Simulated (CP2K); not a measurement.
**PM6 run of C2H6GeO (SMILES [CH3][GeH2][CH]=O)**

Aim: the energy change on altering one bond length of C2H6GeO at PM6, from 2 runs. 

The results are computed with CP2K 2026.2.

4 further runs of the same task are left out: 2 that didn't finish, 2 set aside as unsound or not needed.

**1. The system as given**

The species is C2H6GeO (10 atoms), meant as a singlet with charge 0. SMILES: `[CH3][GeH2][CH]=O`. Geometry: a GFN2-xTB relaxation, a rough one for these elements and not checked as a minimum. This is one conformer, not always the lowest.

Bond lengths: C1–Ge2 1.964 Å, Ge2–C3 1.999 Å, C3–O4 1.199 Å, C1–H5 1.087 Å, C1–H6 1.087 Å, C1–H7 1.087 Å, Ge2–H8 1.508 Å, Ge2–H9 1.507 Å, C3–H10 1.109 Å. Some angles: C1–Ge2–C3 111.6°, Ge2–C3–O4 123.6°, C1–Ge2–H8 112.5°, C1–Ge2–H9 112.4°, C3–Ge2–H8 107.7°, C3–Ge2–H9 107.9°, Ge2–C1–H5 111.6°, Ge2–C1–H6 109.9°, Ge2–C1–H7 110.1°, Ge2–C3–H10 116.7°.

**2. A single-point energy at PM6**

File molecule.xyz:

```xyz
10

C      0.323150     1.499690     0.039550
Ge    -0.615920    -0.176170    -0.369600
C      0.332800    -1.758770     0.400580
O      1.358520    -1.682360     1.017180
H     -0.213160     2.362810    -0.346190
H      0.429530     1.610250     1.116050
H      1.318700     1.485590    -0.397850
H     -2.028970    -0.187950     0.155620
H     -0.768240    -0.403010    -1.851970
H     -0.136410    -2.750070     0.236630
```

File run.inp:

```
&GLOBAL
 PROJECT run
 RUN_TYPE ENERGY
 PRINT_LEVEL MEDIUM
&END

&FORCE_EVAL
 METHOD QUICKSTEP
 &DFT
  &QS
   METHOD PM6
   EPS_DEFAULT 1.0E-10
   &SE
    &COULOMB
     CUTOFF [angstrom] 50
     RC_RANGE [angstrom] 0
    &END
    &EXCHANGE
     CUTOFF [angstrom] 50
     RC_RANGE [angstrom] 0
    &END
   &END
  &END
  &POISSON
   PERIODIC NONE
   POISSON_SOLVER ANALYTIC
  &END
  &SCF
   SCF_GUESS ATOMIC
   EPS_SCF 1.0E-06
   MAX_SCF 50
   &OT
    MINIMIZER DIIS
    PRECONDITIONER FULL_SINGLE_INVERSE
   &END
   &OUTER_SCF
    EPS_SCF 1.0E-06
    MAX_SCF 10
   &END
  &END
  &PRINT
   &MOMENTS
    PERIODIC F
    REFERENCE COM
    MAX_MOMENT 1
   &END
   &MO_CUBES
    NLUMO 5
    NHOMO -1
    WRITE_CUBE F
   &END
   &HIRSHFELD OFF
   &END
  &END
 &END
 &SUBSYS
  &CELL
   ABC 11.4 13.1 11
   PERIODIC NONE
  &END
  &TOPOLOGY
   COORD_FILE_NAME molecule.xyz
   COORD_FILE_FORMAT XYZ
   &CENTER_COORDINATES
   &END
  &END
 &END
&END
```

Command:

```console
$ OMP_NUM_THREADS=1 cp2k.psmp -i run.inp -o run.out
```

Standard output:

```text
CP2K| version string:                                       CP2K version 2026.2
[...]
 GLOBAL| Method name                                                        CP2K
[...]
 GLOBAL| Run type                                                         ENERGY
[...]
                             - Atoms:                                         10
[...]
                             - Spherical basis functions:                     22
[...]
 Number of electrons:                                                         24
[...]
     1 OT DIIS     0.80E-01    0.0     0.31795828       -21.4264478616 -2.14E+01
[...]
     9 OT DIIS     0.80E-01    0.0     0.00000097       -25.6208198918 -7.19E-11
  *** SCF run converged in     9 steps ***
  Core-core repulsion energy [eV]:                           1340.80060936605310
  Core Hamiltonian energy [eV]:                             -1121.40154514307710
  Two-electron integral energy [eV]:                        -1833.15405803779640
  Electronic energy [eV]:                                   -2037.97857416197508
  Total energy [eV]:                                         -697.17796479592221
  Atomic reference energy [eV]:                               696.52565515480467
  Heat of formation [kcal/mol]:                               -15.04261887202391
[...]
 SE_DIPOLE| Moment [Debye]          2.26785138      -0.00431559       1.38211584
 SE_DIPOLE| Derivative [a.u.]       0.00000000       0.00000000       0.00000000
 *** WARNING in qs_scf_post_se.F:140 :: Printing of MO cube files not ***
 *** implemented for Semi-Empirical method.                           ***
 ENERGY| Total FORCE_EVAL ( QS ) energy [hartree]            -25.620819891816879
[...]
```

Wall time 0.52 s (1 thread of Arm Neoverse V2, shared host).

**3. The distorted shape**

File molecule.xyz:

```xyz
10

C      0.792339     2.490946     0.203493
Ge    -0.146731     0.815086    -0.205657
C      0.801989    -0.767514     0.564523
O      1.827709    -0.691104     1.181123
H      0.256029     3.354066    -0.182247
H      0.898719     2.601506     1.279993
H      1.787889     2.476846    -0.233907
H     -1.559781     0.803306     0.319563
H     -0.299051     0.588246    -1.688027
H     -0.136410    -2.750070     0.236630
```

File qs.inp:

```
&global
  project qs
  run_type ENERGY
  print_level MEDIUM
&end global

&force_eval
  method Quickstep
  &dft
    &qs
      method PM6
      eps_default 1.0E-10
      &se
        &coulomb
          cutoff [angstrom] 50
          rc_range [angstrom] 0
        &end coulomb
        &exchange
          cutoff [angstrom] 50
          rc_range [angstrom] 0
        &end exchange
      &end se
    &end qs
    &poisson
      periodic NONE
      poisson_solver ANALYTIC
    &end poisson
    &scf
      scf_guess ATOMIC
      eps_scf 1.0E-06
      max_scf 50
      &ot
        minimizer DIIS
        preconditioner FULL_SINGLE_INVERSE
      &end ot
      &outer_scf
        eps_scf 1.0E-06
        max_scf 10
      &end outer_scf
    &end scf
    &print
      &moments
        periodic F
        reference COM
        max_moment 1
      &end moments
      &mo_cubes
        nlumo 5
        nhomo -1
        write_cube F
      &end mo_cubes
      &hirshfeld OFF
      &end hirshfeld
    &end print
  &end dft
  &subsys
    &cell
      abc 11.4 14.1 11
      periodic NONE
    &end cell
    &topology
      coord_file_name molecule.xyz
      coord_file_format XYZ
      &center_coordinates
      &end center_coordinates
    &end topology
  &end subsys
&end force_eval
```

Command:

```console
$ OMP_NUM_THREADS=1 cp2k.psmp -i qs.inp -o qs.out
```

Standard output:

```text
CP2K| version string:                                       CP2K version 2026.2
[...]
 GLOBAL| Method name                                                        CP2K
[...]
 GLOBAL| Run type                                                         ENERGY
[...]
                             - Atoms:                                         10
[...]
                             - Spherical basis functions:                     22
[...]
 Number of electrons:                                                         24
[...]
     1 OT DIIS     0.80E-01    0.0     0.30784089       -21.4900720673 -2.15E+01
[...]
    46 OT DIIS     0.80E-01    0.0     0.00000091       -25.3674279180 -1.87E-10
  *** SCF run converged in    46 steps ***
  Core-core repulsion energy [eV]:                           1301.40508013904537
  Core Hamiltonian energy [eV]:                             -1112.48870441370627
  Two-electron integral energy [eV]:                        -1758.39838850954038
  Electronic energy [eV]:                                   -1991.68789866847669
  Total energy [eV]:                                         -690.28281852943098
  Atomic reference energy [eV]:                               696.52565515480467
  Heat of formation [kcal/mol]:                               143.96324401234276
[...]
 SE_DIPOLE| Moment [Debye]          1.49713425       0.99976179       0.78602500
 SE_DIPOLE| Derivative [a.u.]       0.00000000       0.00000000       0.00000000
 *** WARNING in qs_scf_post_se.F:140 :: Printing of MO cube files not ***
 *** implemented for Semi-Empirical method.                           ***
 ENERGY| Total FORCE_EVAL ( QS ) energy [hartree]            -25.367427917970979
[...]
```

It took 0.74 s on 1 thread of Arm Neoverse V2, shared host.

**4. Outcome**

Level: PM6.

| quantity | value |
| --- | --- |
| first shape: total energy | -25.62082 Eh |
| first shape: dipole moment | 2.66 D |
| first shape: heat of formation | -15.0 kcal/mol |
| distorted shape: total energy | -25.36743 Eh |
| distorted shape: dipole moment | 1.96 D |
| distorted shape: heat of formation | 144.0 kcal/mol |
| energy change with the C3–H10 bond stretched from 1.109 to 2.218 Å | 6.895 eV |

**Reading.** One bond (distorted shape) is far stretched, which a spin-restricted single reference describes badly. With the C3–H10 bond stretched from 1.109 to 2.218 Å the energy rises by 6.90 eV (665 kJ/mol). The first shape isn't relaxed at this level, so the change isn't measured from a minimum. A restricted reference can't describe the breaking bond well at this length.
